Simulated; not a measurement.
# C10: levels of theory, part 2 of 2

Aim: for C10, compare levels of theory; the runs are relaxing the atoms, batch in weak fields and harmonic vibrations.

Unrestricted Hartree-Fock, Gaussian basis cc-pVTZ, and further levels as typed in the inputs. Earlier steps stand in the parts before.

## (7) Batch in weak fields

It takes final geometries of earlier steps.

Input file input.yaml:

```yaml
magnetization:
  spin_polarized: true
  initial_magnetization: 2
hamiltonian:
  xc: pbe
batch:
  members: [f0p.yaml, f0m.yaml, f1p.yaml, f1m.yaml, f2p.yaml, f2m.yaml]
output:
  forces: true
# f0m.yaml, one of 6 members:
crystal:
  periodic: [false, false, false]
  atoms:
    - { symbol: C, position_ang: [0.0, 0.0, -5.80022504] }
    - { symbol: C, position_ang: [0.0, 0.0, -4.4982042] }
    - { symbol: C, position_ang: [0.0, 0.0, -3.20269511] }
    - { symbol: C, position_ang: [0.0, 0.0, -1.92500193] }
    - { symbol: C, position_ang: [0.0, 0.0, -0.63952726] }
    - { symbol: C, position_ang: [0.0, 0.0, 0.63952726] }
    - { symbol: C, position_ang: [0.0, 0.0, 1.92500193] }
    - { symbol: C, position_ang: [0.0, 0.0, 3.20269511] }
    - { symbol: C, position_ang: [0.0, 0.0, 4.49820421] }
    - { symbol: C, position_ang: [0.0, 0.0, 5.80022504] }
basis:
  gaussian:
    orbitals: cc-pVTZ
    point_charges:
      - { charge: 2.500062, position_ang: [60.0, 0.0, 0.0] }
      - { charge: -2.500062, position_ang: [-60.0, 0.0, 0.0] }
```

Output, shortened:

```text
Warning: RAYON_NUM_THREADS=8 ignored (pool sized by the plan → 8); use --threads N
[...]
Functional definition: PBE
[...]
Member 2: Total energy: -10347.12387501 eV, -380.2497888741 hartree
Member 2: Atom 0 at     0.000000     0.000000    -5.800225 Å, force     0.000000    -0.006250    -0.000084 eV/Å
Member 2: Atom 1 at     0.000000     0.000000    -4.498204 Å, force    -0.000000     0.003600    -0.000075 eV/Å
[...]
Member 5: Atom 6 at     0.000000     0.000000     1.925002 Å, force     0.000000    -0.000000     0.022489 eV/Å
Member 5: Atom 7 at     0.000000     0.000000     3.202695 Å, force     0.000000    -0.000000    -0.042130 eV/Å
Member 5: Atom 8 at     0.000000     0.000000     4.498204 Å, force    -0.000000     0.000000     0.075468 eV/Å
Member 5: Atom 9 at     0.000000     0.000000     5.800225 Å, force     0.000000    -0.000000    -0.045017 eV/Å
Member 5: Dipole moment:    -0.000000     0.000000    -0.132585 e Å
```

Run time: 59 s. Hardware: 8 threads of Arm Neoverse V1, shared host; peak memory 3.6 GiB.

## (8) Harmonic vibrations

It takes the final geometry of step 7.

Input file input.yaml:

```yaml
crystal:
  periodic: [false, false, false]
  atoms:
    - { symbol: C, position_ang: [0.0, 0.0, -5.80022504] }
    - { symbol: C, position_ang: [0.0, 0.0, -4.4982042] }
    - { symbol: C, position_ang: [0.0, 0.0, -3.20269511] }
    - { symbol: C, position_ang: [0.0, 0.0, -1.92500193] }
    - { symbol: C, position_ang: [0.0, 0.0, -0.63952726] }
    - { symbol: C, position_ang: [0.0, 0.0, 0.63952726] }
    - { symbol: C, position_ang: [0.0, 0.0, 1.92500193] }
    - { symbol: C, position_ang: [0.0, 0.0, 3.20269511] }
    - { symbol: C, position_ang: [0.0, 0.0, 4.49820421] }
    - { symbol: C, position_ang: [0.0, 0.0, 5.80022504] }
magnetization:
  spin_polarized: true
  initial_magnetization: 2
basis:
  gaussian: { orbitals: cc-pVTZ }
hamiltonian:
  xc: pbe
phonons: {}
```

Command:

```sh
> dft run input.yaml --threads 8 --pin off --max-ram 16384MiB --backend cpu --events-out ev --progress --plain --runs-dir out
```

Output, shortened:

```text
Warning: RAYON_NUM_THREADS=8 ignored (pool sized by the plan → 8); use --threads N
[...]
Functional definition: PBE
[...]
1640 factors; their error is unknown
[...]
mean field -10347.12371383 eV, -380.2497829511 hartree, gradient 4.0e-5 eV, S^2 2.018711; 11 other end points of the search recorded, 0 dependent functions left out
[...]
reference -10347.12376557 eV, -380.2497848523 hartree; 31, 29 occupied and 269, 271 virtual orbitals, 1640 factors
[...]
Atom 7 at     0.000000     0.000000     3.202695 Å, force     0.000000    -0.000000     0.000428 eV/Å
Atom 8 at     0.000000     0.000000     4.498204 Å, force    -0.000000     0.000000     0.000054 eV/Å
Atom 9 at     0.000000     0.000000     5.800225 Å, force    -0.000000     0.000000     0.000093 eV/Å
Dipole moment:    -0.000000     0.000000    -0.000000 e Å
Vibrations: 40.06 40.06 98.05 98.05 163.93 163.93 236.70 236.70 348.02 348.02 405.61 449.74 449.74 495.17 495.17 504.85 504.85 780.13 1127.48 1447.89 1743.06 1930.49 2015.11 2092.82 2132.41 cm⁻¹, zero-point energy 1.137433 eV
```

Wall time 65 s (8 threads of Arm Neoverse V1, shared host); peak memory 1.1 GiB.

Harmonic frequencies from the force constants, with rigid motions projected out (i: imaginary):

```
mode  cm⁻¹  IR (km/mol)
   1    40          6.9
   2    40          6.9
   3    98          0.0
   4    98          0.0
   5   164         13.7
   6   164         13.7
   7   237          0.0
   8   237          0.0
   9   348          2.7
  10   348          2.7
  11   406          0.0
  12   450          0.0
  13   450          0.0
  14   495          0.0
  15   495          0.0
  16   505          0.0
  17   505          0.0
  18   780          4.3
  19  1128          0.0
  20  1449        318.5
  21  1744          0.0
  22  1931       1712.6
  23  2016          0.0
  24  2094          0.0
  25  2133       2102.1
```

## (9) Relaxing the atoms: unrestricted B3LYP, Gaussian basis 6-31g*

Input file input.yaml:

```yaml
relax:
  f_tol: 0.001
  max_steps: 200
crystal:
  periodic: [false, false, false]
  atoms:
    - { symbol: C, position_ang: [0.0, 0.0, -5.7975] }
    - { symbol: C, position_ang: [0.0, 0.0, -4.4975] }
    - { symbol: C, position_ang: [0.0, 0.0, -3.2125] }
    - { symbol: C, position_ang: [0.0, 0.0, -1.9275] }
    - { symbol: C, position_ang: [0.0, 0.0, -0.6425] }
    - { symbol: C, position_ang: [0.0, 0.0, 0.6425] }
    - { symbol: C, position_ang: [0.0, 0.0, 1.9275] }
    - { symbol: C, position_ang: [0.0, 0.0, 3.2125] }
    - { symbol: C, position_ang: [0.0, 0.0, 4.4975] }
    - { symbol: C, position_ang: [0.0, 0.0, 5.7975] }
magnetization:
  spin_polarized: true
  initial_magnetization: 2
basis:
  gaussian: { orbitals: "6-31g*" }
hamiltonian:
  xc: { name: B3LYP }
```

Command:

```sh
> dft run input.yaml --threads 8 --pin off --max-ram 16384MiB --backend cpu --events-out ev --progress --plain --runs-dir out
```

Output:

```text
Warning: RAYON_NUM_THREADS=8 ignored (pool sized by the plan → 8); use --threads N
The last accepted step is kept in <dir> (removed where the run ends without a failure and the disk answers)
Engine: dft, aarch64-unknown-linux-gnu
Functional definition: B3LYP
  parameter a0 = 0.2
  parameter ax = 0.72
  parameter ac = 0.81
  exchange = (1 - a0 - ax)*slater_x + ax*b88_x + a0*exact_x
  correlation = (1 - ac)*vwn_rpa_c + ac*lyp_c
1614 factors; integrals over basis functions are off by at most 3.7e-4 eV
mean field evaluation 1: about -10351.5925 eV, gradient 2.9e1 eV
mean field evaluation 2: about -10350.5317 eV, gradient 3.1e1 eV
mean field evaluation 4: about -10355.9241 eV, gradient 6.0e0 eV
mean field evaluation 8: about -10356.1950 eV, gradient 3.4e-1 eV
mean field evaluation 16: about -10356.1971 eV, gradient 5.7e-4 eV
mean field evaluation 32: about -10356.1971 eV, gradient 6.9e-6 eV
a density is far from that of the atoms, so the factors are made again for it
1699 factors; integrals over basis functions are off by at most 3.6e-4 eV
mean field -10356.19710454 eV, -380.5832239095 hartree, gradient 5.2e-5 eV, S^2 2.078619; 0 other end points of the search recorded, 0 dependent functions left out
the calculation of the forces begins
reference -10356.19744972 eV, -380.5832365945 hartree; 31, 29 occupied and 119, 121 virtual orbitals, 1699 factors
relax step   1: F+E_penalty+E_count = -10356.19710454 eV  Δ(F+E_penalty+E_count) = +0.000e0 eV  max|allowed force component| = 1.030e0 eV/Å  Δτ_max = 0.0000 Å  (94 SCF iters, accepted)
these checks for a lower state are left out or cut short: starts, cluster_reference, orbital_swaps, neighbouring_geometries, increment
1614 factors; integrals over basis functions are off by at most 3.8e-4 eV
a density is far from that of the atoms, so the factors are made again for it
1700 factors; integrals over basis functions are off by at most 3.8e-4 eV
mean field -10356.20668824 eV, -380.5835761040 hartree, gradient 5.1e-5 eV, S^2 2.077509; 0 other end points of the search recorded, 0 dependent functions left out
the calculation of the forces begins
reference -10356.20703328 eV, -380.5835887836 hartree; 31, 29 occupied and 119, 121 virtual orbitals, 1700 factors
relax step   2: F+E_penalty+E_count = -10356.20668824 eV  Δ(F+E_penalty+E_count) = -9.584e-3 eV  max|allowed force component| = 2.777e-1 eV/Å  Δτ_max = 0.0106 Å  (72 SCF iters, accepted)
these checks for a lower state are left out or cut short: starts, cluster_reference, orbital_swaps, neighbouring_geometries, increment
1614 factors; integrals over basis functions are off by at most 3.9e-4 eV
a density is far from that of the atoms, so the factors are made again for it
1704 factors; integrals over basis functions are off by at most 3.8e-4 eV
mean field -10356.20746965 eV, -380.5836048201 hartree, gradient 5.1e-5 eV, S^2 2.076182; 0 other end points of the search recorded, 0 dependent functions left out
the calculation of the forces begins
reference -10356.20781466 eV, -380.5836174989 hartree; 31, 29 occupied and 119, 121 virtual orbitals, 1704 factors
relax step   3: F+E_penalty+E_count = -10356.20746965 eV  Δ(F+E_penalty+E_count) = -7.814e-4 eV  max|allowed force component| = 1.193e-1 eV/Å  Δτ_max = 0.0027 Å  (73 SCF iters, accepted)
these checks for a lower state are left out or cut short: starts, cluster_reference, orbital_swaps, neighbouring_geometries, increment
1614 factors; integrals over basis functions are off by at most 3.9e-4 eV
mean field evaluation 64: about -10356.2077 eV, gradient 1.9e-5 eV
a density is far from that of the atoms, so the factors are made again for it
1700 factors; integrals over basis functions are off by at most 3.8e-4 eV
mean field -10356.20767127 eV, -380.5836122295 hartree, gradient 5.3e-5 eV, S^2 2.076736; 0 other end points of the search recorded, 0 dependent functions left out
the calculation of the forces begins
reference -10356.20801630 eV, -380.5836249093 hartree; 31, 29 occupied and 119, 121 virtual orbitals, 1700 factors
relax step   4: F+E_penalty+E_count = -10356.20767127 eV  Δ(F+E_penalty+E_count) = -2.016e-4 eV  max|allowed force component| = 7.361e-3 eV/Å  Δτ_max = 0.0012 Å  (65 SCF iters, accepted)
these checks for a lower state are left out or cut short: starts, cluster_reference, orbital_swaps, neighbouring_geometries, increment
1614 factors; integrals over basis functions are off by at most 3.9e-4 eV
a density is far from that of the atoms, so the factors are made again for it
1700 factors; integrals over basis functions are off by at most 3.8e-4 eV
mean field -10356.20767228 eV, -380.5836122668 hartree, gradient 5.6e-5 eV, S^2 2.076719; 0 other end points of the search recorded, 0 dependent functions left out
the calculation of the forces begins
reference -10356.20801731 eV, -380.5836249463 hartree; 31, 29 occupied and 119, 121 virtual orbitals, 1700 factors
relax step   5: F+E_penalty+E_count = -10356.20767228 eV  Δ(F+E_penalty+E_count) = -1.014e-6 eV  max|allowed force component| = 3.816e-4 eV/Å  Δτ_max = 0.0002 Å  (60 SCF iters, accepted)
1614 factors; integrals over basis functions are off by at most 3.9e-4 eV
mean field evaluation 96: about -10356.2077 eV, gradient 3.9e-4 eV
a density is far from that of the atoms, so the factors are made again for it
1700 factors; integrals over basis functions are off by at most 3.8e-4 eV
mean field -10356.20767228 eV, -380.5836122668 hartree, gradient 5.6e-5 eV, S^2 2.076719; 0 other end points of the search recorded, 0 dependent functions left out
the calculation of the forces begins
reference -10356.20801731 eV, -380.5836249463 hartree; 31, 29 occupied and 119, 121 virtual orbitals, 1700 factors
Total energy: -10356.20801731 eV, -380.5836249463 hartree
Atom 0 at     0.000000    -0.000000    -5.791991 Å, force    -0.000000     0.000000    -0.000373 eV/Å
Atom 1 at     0.000000    -0.000000    -4.493726 Å, force     0.000000    -0.000000    -0.000033 eV/Å
Atom 2 at    -0.000000    -0.000000    -3.199934 Å, force     0.000000    -0.000000    -0.000382 eV/Å
Atom 3 at    -0.000000     0.000000    -1.923388 Å, force    -0.000000     0.000000     0.000126 eV/Å
Atom 4 at    -0.000000     0.000000    -0.638953 Å, force     0.000000     0.000000     0.000024 eV/Å
Atom 5 at    -0.000000     0.000000     0.638953 Å, force    -0.000000    -0.000000    -0.000024 eV/Å
Atom 6 at    -0.000000     0.000000     1.923388 Å, force    -0.000000     0.000000    -0.000126 eV/Å
Atom 7 at     0.000000     0.000000     3.199934 Å, force    -0.000000    -0.000000     0.000382 eV/Å
Atom 8 at     0.000000    -0.000000     4.493726 Å, force     0.000000    -0.000000     0.000033 eV/Å
Atom 9 at     0.000000    -0.000000     5.791991 Å, force    -0.000000     0.000000     0.000373 eV/Å
Dipole moment:    -0.000000     0.000000    -0.000000 e Å
```

It took 20 s on 8 threads of Arm Neoverse V1, shared host; peak memory 0.6 GiB.

Relaxation path:

| step | E - E(step 1) (eV) | largest force component (eV/Å) |
| --- | --- | --- |
| 1 | 0.0000 | 1.0302 |
| 2 | -0.0096 | 0.2777 |
| 3 | -0.0104 | 0.1193 |
| 4 | -0.0106 | 0.0074 |
| 5 | -0.0106 | 0.0004 |

Step 1 is the start.

Before: Bond lengths: C1–C2 1.300 Å, C2–C3 1.285 Å, C3–C4 1.285 Å, C4–C5 1.285 Å, C5–C6 1.285 Å, C6–C7 1.285 Å, C7–C8 1.285 Å, C8–C9 1.285 Å, C9–C10 1.300 Å. Angles: C1–C2–C3 180.0°, C2–C3–C4 180.0°, C3–C4–C5 180.0°, C4–C5–C6 180.0°, C5–C6–C7 180.0°, C6–C7–C8 180.0°, C7–C8–C9 180.0°, C8–C9–C10 180.0°.

After: Bond lengths: C1–C2 1.298 Å, C2–C3 1.294 Å, C3–C4 1.277 Å, C4–C5 1.284 Å, C5–C6 1.278 Å, C6–C7 1.284 Å, C7–C8 1.277 Å, C8–C9 1.294 Å, C9–C10 1.298 Å. Angles: C1–C2–C3 180.0°, C2–C3–C4 180.0°, C3–C4–C5 180.0°, C4–C5–C6 180.0°, C5–C6–C7 180.0°, C6–C7–C8 180.0°, C7–C8–C9 180.0°, C8–C9–C10 180.0°.

## (10) Batch in weak fields

It takes final geometries of earlier steps.

Input file input.yaml:

```yaml
magnetization:
  spin_polarized: true
  initial_magnetization: 2
hamiltonian:
  xc: { name: B3LYP }
batch:
  members: [f0p.yaml, f0m.yaml, f1p.yaml, f1m.yaml, f2p.yaml, f2m.yaml]
output:
  forces: true
# f0m.yaml, one of 6 members:
crystal:
  periodic: [false, false, false]
  atoms:
    - { symbol: C, position_ang: [0.0, 0.0, -5.79199103] }
    - { symbol: C, position_ang: [0.0, 0.0, -4.49372615] }
    - { symbol: C, position_ang: [0.0, 0.0, -3.19993441] }
    - { symbol: C, position_ang: [0.0, 0.0, -1.92338793] }
    - { symbol: C, position_ang: [0.0, 0.0, -0.63895312] }
    - { symbol: C, position_ang: [0.0, 0.0, 0.63895313] }
    - { symbol: C, position_ang: [0.0, 0.0, 1.92338794] }
    - { symbol: C, position_ang: [0.0, 0.0, 3.19993441] }
    - { symbol: C, position_ang: [0.0, 0.0, 4.49372615] }
    - { symbol: C, position_ang: [0.0, 0.0, 5.79199103] }
basis:
  gaussian:
    orbitals: "6-31g*"
    point_charges:
      - { charge: 2.500062, position_ang: [60.0, 0.0, 0.0] }
      - { charge: -2.500062, position_ang: [-60.0, 0.0, 0.0] }
```

Output, shortened:

```text
Warning: RAYON_NUM_THREADS=8 ignored (pool sized by the plan → 8); use --threads N
[...]
Functional definition: B3LYP
[...]
Member 3: Total energy: -10356.20808757 eV, -380.5836275282 hartree
Member 3: Atom 0 at     0.000000     0.000000    -5.791991 Å, force     0.000000     0.005793    -0.000368 eV/Å
Member 3: Atom 1 at     0.000000     0.000000    -4.493726 Å, force    -0.000000    -0.002811    -0.000046 eV/Å
[...]
Member 1: Atom 6 at     0.000000     0.000000     1.923388 Å, force     0.000150     0.000000    -0.000120 eV/Å
Member 1: Atom 7 at     0.000000     0.000000     3.199934 Å, force    -0.002455    -0.000000     0.000377 eV/Å
Member 1: Atom 8 at     0.000000     0.000000     4.493726 Å, force    -0.002810     0.000000     0.000046 eV/Å
Member 1: Atom 9 at     0.000000     0.000000     5.791991 Å, force     0.005793    -0.000000     0.000368 eV/Å
Member 1: Dipole moment:    -0.007082    -0.000000    -0.000000 e Å
```

It took 29 s on 8 threads of Arm Neoverse V1, shared host; peak memory 2.4 GiB.

## (11) Summary of results

The summary covers parts 1 to 2.

```
step                                              level  energy above the lowest (eV)  charge  2S+1 typed  ⟨S²⟩  dipole (D)     time
   2  unrestricted Hartree-Fock, Gaussian basis cc-pVTZ                           n/a       0           3  4.88        4.16  8.8 min
   3           unrestricted LDA, Gaussian basis cc-pVTZ                         0.000       0           3  2.01        0.00     26 s
   5           unrestricted LDA, Gaussian basis cc-pVTZ                         0.000       0           3  2.01        0.00     44 s
   6           unrestricted PBE, Gaussian basis cc-pVTZ                         0.000       0           3  2.02        0.00     47 s
   8           unrestricted PBE, Gaussian basis cc-pVTZ                         0.000       0           3  2.02        0.00     65 s
   9          unrestricted B3LYP, Gaussian basis 6-31g*                           n/a       0           3  2.08        0.00     20 s
```

Energies compare only among runs of one formula, size, charge, level and basis; each such set counts from its lowest member.

| quantity | value |
| --- | --- |
| mean polarisability (step 4) | 36.41 Å³ |
| harmonic frequencies (step 5) | 40 to 2178 cm⁻¹ |
| zero-point energy (step 5) | 1.160 eV |
| mean polarisability (step 7) | 37.11 Å³ |
| harmonic frequencies (step 8) | 40 to 2133 cm⁻¹ |
| zero-point energy (step 8) | 1.138 eV |
| mean polarisability (step 10) | 34.16 Å³ |

In words: In step 2 ⟨S²⟩ lies far over S(S+1): such a determinant mixes spin states (near 1 for a typed singlet, half singlet and half triplet), so its energy isn't that of the typed multiplicity. In step 5 all modes are real: a minimum. In step 8 all modes are real: a minimum.
